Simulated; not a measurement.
# TiGa: the cost of one run

Method: DFT PBE, scalar-relativistic, plane waves, PAW.

**1. The structure to begin with**

It takes space group F-43m (No. 216, cubic). Conventional cell: a = 5.412 Å, b = 5.412 Å, c = 5.412 Å, α = 90.00°, β = 90.00°, γ = 90.00°. Around Ti (site symmetry -43m) lie 4 Ga at 2.34 Å. Ga (site symmetry -43m) has 4 Ti at 2.34 Å as nearest neighbours.

Structure file:

```cif
data_structure
_symmetry_space_group_name_H-M 'F-43m'
_symmetry_Int_Tables_number 216
_cell_length_a 5.4116
_cell_length_b 5.4116
_cell_length_c 5.4116
_cell_angle_alpha 90.000
_cell_angle_beta 90.000
_cell_angle_gamma 90.000
_cell_volume 158.48
loop_
_atom_site_label
_atom_site_type_symbol
_atom_site_symmetry_multiplicity
_atom_site_Wyckoff_symbol
_atom_site_fract_x
_atom_site_fract_y
_atom_site_fract_z
_atom_site_occupancy
Ti1 Ti 4 a 0.00000 0.00000 0.00000 1
Ga1 Ga 4 d 0.25000 0.25000 0.75000 1
```

Recipe of the guess: species swapped into a database cell of CdTe (F-43m, No. 216), with Ti on the Cd sites and Ga on the Te sites. Its size is a rough estimate.

**2. The guess as it stands, on a coarse mesh**

input.yaml reads:

```yaml
crystal:
  lattice:
    - [0.0, 2.7058142, 2.7058142]
    - [2.7058142, 0.0, 2.7058142]
    - [2.7058142, 2.7058142, 0.0]
  atoms:
    - { symbol: Ti, position: [0.0, 0.0, 0.0] }
    - { symbol: Ga, position: [0.25, 0.25, 0.25] }
basis:
  ecutwfc: 420
kpoints:
  mp_grid: { grid: [6, 6, 6] }
hamiltonian:
  xc: pbe
scf:
  occupations: { method: gaussian, width: 0.1 }
  lower_state_search: "off"
output:
  forces: true
  stress: true
  eigenvalues: true
```

Started as:

```console
> dft run input.yaml --threads 1 --pin off --max-ram 2560MiB --backend cpu --events-out ev --progress --plain --runs-dir out
```

Q: Estimate wall time and peak memory on 1 thread of AMD EPYC (Zen 3), shared host.

About 2.3 s, with a peak of 0.32 GiB.
